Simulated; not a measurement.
# KLuS2: the cost of one run

Method: DFT with U by linear response, scalar-relativistic, plane waves, PAW.

2 further runs of the same task are left out: 1 that didn't finish, 1 set aside as unsound or not needed.

## Step 1: The system as given

The structure is trigonal, space group R-3m (No. 166). Conventional cell: a = 3.950 Å, b = 3.950 Å, c = 21.856 Å, α = 90.00°, β = 90.00°, γ = 120.00°. Around K (site symmetry -3m) lie 6 S at 3.16 Å. Lu (site symmetry -3m) has 6 S at 2.71 Å as nearest neighbours. S (site symmetry 3m) has 3 Lu at 2.71 Å and 3 K at 3.16 Å as nearest neighbours.

Structure file:

```
CELL_PARAMETERS angstrom
1.97520 1.14038 7.28517
-1.97520 1.14038 7.28517
0.00000 -2.28076 7.28517
ATOMIC_POSITIONS crystal
K 0.50000 0.50000 0.50000
Lu 0.00000 0.00000 0.00000
S 0.26648 0.26648 0.26648
S 0.73352 0.73352 0.73352
```

An earlier run on this cell at PBE gave 0.93 GPa at 24.615 Å³/atom (8×8×8 mesh), mesh gap 2.30 eV.

The cell stays fixed from here on.

## Step 2: PBE, one shot, started from U = 0, 2×2×2 q-mesh, all-electron orthogonalised atomic projectors

File input.yaml:

```yaml
crystal:
  lattice:
    - [1.9752001058, 1.1403823128, 7.2851743628]
    - [-1.9752001058, 1.1403823128, 7.2851743628]
    - [0.0, -2.2807646255, 7.2851743628]
  atoms:
    - { symbol: K, position: [0.5, 0.5, 0.5] }
    - { symbol: Lu, position: [0.0, 0.0, 0.0] }
    - { symbol: S, position: [0.2664824157, 0.2664824157, 0.2664824157] }
    - { symbol: S, position: [0.7335175843, 0.7335175843, 0.7335175843] }
basis:
  ecutwfc: 420
  ecutrho_ratio: 4
kpoints:
  mp_grid: { grid: [6, 6, 6] }
hamiltonian:
  xc: pbe
  hubbard:
    sites: [{ species: Lu, l: f, u_eff: linear-response }]
    lr: { qmesh: [2, 2, 2] }
scf:
  occupations: { method: gaussian, width: 0.05 }
output:
  forces: true
  stress: true
  eigenvalues: true
  populations: true
  hubbard: { sites: [{ species: Lu, l: f }] }
  dos: { projected: true, de: 0.02 }
  write_density: true
  write_potential: true
  elf: true
  volumetric_format: npy
```

The run is started by

```
dft run input.yaml --threads 4 --pin off --max-ram 6144MiB --backend cpu --events-out ev --progress --plain --runs-dir out
```

What time and memory should one allow on 4 threads of Intel Xeon at 2.60GHz (Ice Lake), shared host?

About 24 s, with a peak of 0.83 GiB.
